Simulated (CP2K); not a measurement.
**revPBE-D3(BJ)/TZV2P-MOLOPT-PBE-GTH (core potential) run of InCl3 (SMILES [Cl][In]([Cl])[Cl])**

Aim: the vertical singlet–triplet gap of InCl3 at revPBE-D3(BJ)/TZV2P-MOLOPT-PBE-GTH (core potential), from 2 runs. 

The calculation is run with CP2K 2026.2.

1 further run of the same task is left out (set aside as unsound or not needed).

## Step 1: The system as given

The species is InCl3 (4 atoms), meant as a singlet with charge 0. As SMILES, `[Cl][In]([Cl])[Cl]`. Geometry: relaxed at PBE0-D4/def2-TZVP.

Bond lengths: Cl1–In2 2.293 Å, In2–Cl3 2.293 Å, In2–Cl4 2.293 Å. Angles: Cl1–In2–Cl3 120.0°, Cl1–In2–Cl4 120.0°, Cl3–In2–Cl4 120.0°.

## Step 2: The energy at revPBE-D3(BJ)/TZV2P-MOLOPT-PBE-GTH (core potential)

molecule.xyz reads:

```xyz
4

Cl    -0.202900     0.521500     2.213600
In     0.014400    -0.014800    -0.005300
Cl     1.015900    -1.985200    -0.615300
Cl    -0.772000     1.418300    -1.613200
```

run.inp reads:

```
&GLOBAL
 PROJECT run
 RUN_TYPE ENERGY
 PRINT_LEVEL MEDIUM
&END GLOBAL
&FORCE_EVAL
 METHOD QUICKSTEP
 &DFT
  BASIS_SET_FILE_NAME BASIS_MOLOPT_UZH
  POTENTIAL_FILE_NAME POTENTIAL_UZH
  # Quickstep
  &QS
   METHOD GPW
   EPS_DEFAULT 1.0E-10
  &END QS
  # plane-wave cutoff in Ry
  &MGRID
   CUTOFF 400
   REL_CUTOFF 50
   NGRIDS 4
  &END MGRID
  # isolated system
  &POISSON
   PERIODIC NONE
   POISSON_SOLVER MULTIPOLE
  &END POISSON
  # self-consistent field
  &SCF
   SCF_GUESS ATOMIC
   EPS_SCF 1.0E-06
   MAX_SCF 100
   ADDED_MOS 5
   &DIAGONALIZATION
    ALGORITHM STANDARD
   &END DIAGONALIZATION
   &MIXING
    METHOD DIRECT_P_MIXING
    ALPHA 0.4
   &END MIXING
  &END SCF
  # exchange and correlation
  &XC
   &XC_FUNCTIONAL
    &PBE
     PARAMETRIZATION REVPBE
    &END PBE
   &END XC_FUNCTIONAL
   &VDW_POTENTIAL
    POTENTIAL_TYPE PAIR_POTENTIAL
    &PAIR_POTENTIAL
     TYPE DFTD3(BJ)
     PARAMETER_FILE_NAME dftd3.dat
     REFERENCE_FUNCTIONAL revPBE
     R_CUTOFF 15
    &END PAIR_POTENTIAL
   &END VDW_POTENTIAL
  &END XC
  # extra output
  &PRINT
   &MOMENTS
    PERIODIC F
    REFERENCE COM
    MAX_MOMENT 1
   &END MOMENTS
   &MO ON
    ENERGIES T
    OCCUPATION_NUMBERS T
    NDIGITS 6
    &EACH
     QS_SCF 0
    &END EACH
    ADD_LAST NUMERIC
   &END MO
   &HIRSHFELD OFF
   &END HIRSHFELD
  &END PRINT
 &END DFT
 &SUBSYS
  &CELL
   ABC 8.8 10.4 10.8
   PERIODIC NONE
  &END CELL
  &TOPOLOGY
   COORD_FILE_NAME molecule.xyz
   COORD_FILE_FORMAT XYZ
   &CENTER_COORDINATES
   &END CENTER_COORDINATES
  &END TOPOLOGY
  &KIND Cl
   BASIS_SET TZV2P-MOLOPT-PBE-GTH-q7
   POTENTIAL GTH-PBE-q7
  &END KIND
  &KIND In
   BASIS_SET TZV2P-MOLOPT-PBE-GTH-q13
   POTENTIAL GTH-PBE-q13
  &END KIND
 &END SUBSYS
&END FORCE_EVAL
```

Launch:

```sh
$ OMP_NUM_THREADS=1 cp2k.psmp -i run.inp -o run.out
```

The log of the run:

```text
CP2K| version string:                                       CP2K version 2026.2
[...]
 GLOBAL| Method name                                                        CP2K
[...]
 GLOBAL| Run type                                                         ENERGY
[...]
 DFT| Spin restricted Kohn-Sham (RKS) calculation                            RKS
 DFT| Multiplicity                                                             1
[...]
 DFT| Charge                                                                   0
[...]
 FUNCTIONAL| PBE:
[...]
 QS| Method:                                                                 GPW
[...]
 QS| Density cutoff [a.u.]:                                                200.0
[...]
 QS| Relative density cutoff [a.u.]:                                        25.0
[...]
                             - Atoms:                                          4
[...]
                             - Spherical basis functions:                    128
[...]
 Number of electrons:                                                         34
[...]
     1 P_Mix/Diag. 0.40E+00    0.6     1.55125616      -101.3686146314 -1.01E+02
[...]
    13 DIIS/Diag.  0.33E-06    0.6     0.00000035      -101.4355015659 -4.06E-12
  *** SCF run converged in    13 steps ***
[...]
  Overlap energy of the core charge distribution:               0.00000000632834
  Self energy of the core charge distribution:               -191.06728933546503
  Core Hamiltonian energy:                                     51.43578964602982
  Hartree energy:                                              54.46559864072034
  Exchange-correlation energy:                                -16.26050592674464
  Dispersion energy:                                           -0.00909459677681
  Total energy:                                              -101.43550156590794
[...]
                     Mulliken Population Analysis
 #  Atom  Element  Kind  Atomic population                           Net charge
       1     Cl       1          7.352839                             -0.352839
       2     In       2         11.938278                              1.061722
       3     Cl       1          7.353682                             -0.353682
       4     Cl       1          7.355201                             -0.355201
 # Total charge                             34.000000                 -0.000000
[...]
  Dipole moment [Debye]
    X=  0.1068124E-01 Y= -0.1507803E-01 Z=  0.8665511E-02  Total=      0.0204090
 ENERGY| Total FORCE_EVAL ( QS ) energy [hartree]           -101.435501565907941
[...]
```

Wall time 9.9 s (1 thread of AMD EPYC 9R45 (Zen 5), shared host); peak memory 0.82 GiB.

## Step 3: The triplet, same level

calc.inp reads:

```
&GLOBAL
  PROJECT_NAME calc
  RUN_TYPE ENERGY
  PRINT_LEVEL MEDIUM
&END GLOBAL

&FORCE_EVAL
  METHOD QS
  &DFT
    BASIS_SET_FILE_NAME BASIS_MOLOPT_UZH
    POTENTIAL_FILE_NAME POTENTIAL_UZH
    MULTIPLICITY 3
    UKS T
    &QS
      METHOD GPW
      EPS_DEFAULT 1.0E-10
    &END QS
    &MGRID
      CUTOFF 400
      REL_CUTOFF 50
      NGRIDS 4
    &END MGRID
    &POISSON
      PERIODIC NONE
      POISSON_SOLVER MULTIPOLE
    &END POISSON
    &SCF
      SCF_GUESS ATOMIC
      EPS_SCF 1.0E-06
      MAX_SCF 50
      &OT
        MINIMIZER DIIS
        PRECONDITIONER FULL_ALL
      &END OT
      &OUTER_SCF
        EPS_SCF 1.0E-06
        MAX_SCF 10
      &END OUTER_SCF
    &END SCF
    &XC
      &XC_FUNCTIONAL
        &PBE
          PARAMETRIZATION REVPBE
        &END PBE
      &END XC_FUNCTIONAL
      &VDW_POTENTIAL
        POTENTIAL_TYPE PAIR_POTENTIAL
        &PAIR_POTENTIAL
          TYPE DFTD3(BJ)
          PARAMETER_FILE_NAME dftd3.dat
          REFERENCE_FUNCTIONAL revPBE
          R_CUTOFF 15
        &END PAIR_POTENTIAL
      &END VDW_POTENTIAL
    &END XC
    &PRINT
      &MOMENTS
        PERIODIC F
        REFERENCE COM
        MAX_MOMENT 1
      &END MOMENTS
      &MO_CUBES
        NLUMO 1
        NHOMO -1
        WRITE_CUBE F
      &END MO_CUBES
      &HIRSHFELD OFF
      &END HIRSHFELD
    &END PRINT
  &END DFT
  &SUBSYS
    &CELL
      ABC 8.8 10.4 10.8
      PERIODIC NONE
    &END CELL
    &COORD
      Cl     4.075150     6.004950     7.313400
      In     4.292450     5.468650     5.094500
      Cl     5.293950     3.498250     4.484500
      Cl     3.506050     6.901750     3.486600
    &END COORD
    &KIND Cl
      BASIS_SET TZV2P-MOLOPT-PBE-GTH-q7
      POTENTIAL GTH-PBE-q7
    &END KIND
    &KIND In
      BASIS_SET TZV2P-MOLOPT-PBE-GTH-q13
      POTENTIAL GTH-PBE-q13
    &END KIND
  &END SUBSYS
&END FORCE_EVAL
```

Launch:

```sh
$ OMP_NUM_THREADS=1 cp2k.psmp -i calc.inp > calc.out 2>&1
```

The log of the run:

```text
CP2K| version string:                                       CP2K version 2026.2
[...]
 GLOBAL| Method name                                                        CP2K
[...]
 GLOBAL| Run type                                                         ENERGY
[...]
 DFT| Spin unrestricted (spin-polarized) Kohn-Sham calculation               UKS
 DFT| Multiplicity                                                             3
[...]
 DFT| Charge                                                                   0
[...]
 FUNCTIONAL| PBE:
[...]
 QS| Method:                                                                 GPW
[...]
 QS| Density cutoff [a.u.]:                                                200.0
[...]
 QS| Relative density cutoff [a.u.]:                                        25.0
[...]
                             - Atoms:                                          4
[...]
                             - Spherical basis functions:                    128
[...]
 Number of electrons:                                                         18
[...]
     1 OT DIIS     0.15E+00    1.1     0.05809801       -99.8679602792 -9.99E+01
[...]
    31 OT DIIS     0.15E+00    1.2     0.00000088      -101.2776189464 -6.23E-10
  *** SCF run converged in    31 steps ***
[...]
  Overlap energy of the core charge distribution:               0.00000000632834
  Self energy of the core charge distribution:               -191.06728933546503
  Core Hamiltonian energy:                                     51.64883146942441
  Hartree energy:                                              54.39504411129951
  Exchange-correlation energy:                                -16.24511060117563
  Dispersion energy:                                           -0.00909459677681
  Total energy:                                              -101.27761894636519
[...]
                     Mulliken Population Analysis
 #  Atom  Element  Kind  Atomic population (alpha,beta) Net charge  Spin moment
       1     Cl       1         3.814990     3.395315    -0.210305     0.419675
       2     In       2         6.555092     5.813976     0.630931     0.741116
       3     Cl       1         3.815006     3.394289    -0.209295     0.420716
       4     Cl       1         3.814912     3.396419    -0.211332     0.418493
 # Total charge and spin       18.000000    16.000000    -0.000000     2.000000
[...]
  Dipole moment [Debye]
    X=  0.9296231E-02 Y= -0.1956728E-01 Z= -0.5124245E-02  Total=      0.0222611
[...]
 HOMO - LUMO gap [eV] :    0.043933
 ENERGY| Total FORCE_EVAL ( QS ) energy [hartree]           -101.277618946365195
[...]
```

It took 99 s on 1 thread of AMD EPYC 9R45 (Zen 5), shared host; peak memory 1 GiB.

## Step 4: Summary of results

Level: revPBE-D3(BJ)/TZV2P-MOLOPT-PBE-GTH (core potential).

```
                                        quantity          value
                           singlet: total energy  -101.43550 Eh
                          singlet: dipole moment         0.02 D
                            singlet: HOMO energy       -7.94 eV
                            singlet: LUMO energy       -3.63 eV
                          singlet: HOMO–LUMO gap        4.31 eV
                      singlet: dispersion energy  -23.88 kJ/mol
                           triplet: total energy  -101.27762 Eh
                          triplet: dipole moment         0.02 D
     triplet: HOMO energy (highest over α and β)       -3.68 eV
                      triplet: dispersion energy  -23.88 kJ/mol
                                   triplet: ⟨S²⟩          2.003
vertical energy of the triplet above the singlet       4.296 eV
```

What this shows: At this shape the triplet lies 4.30 eV (415 kJ/mol) above the singlet.
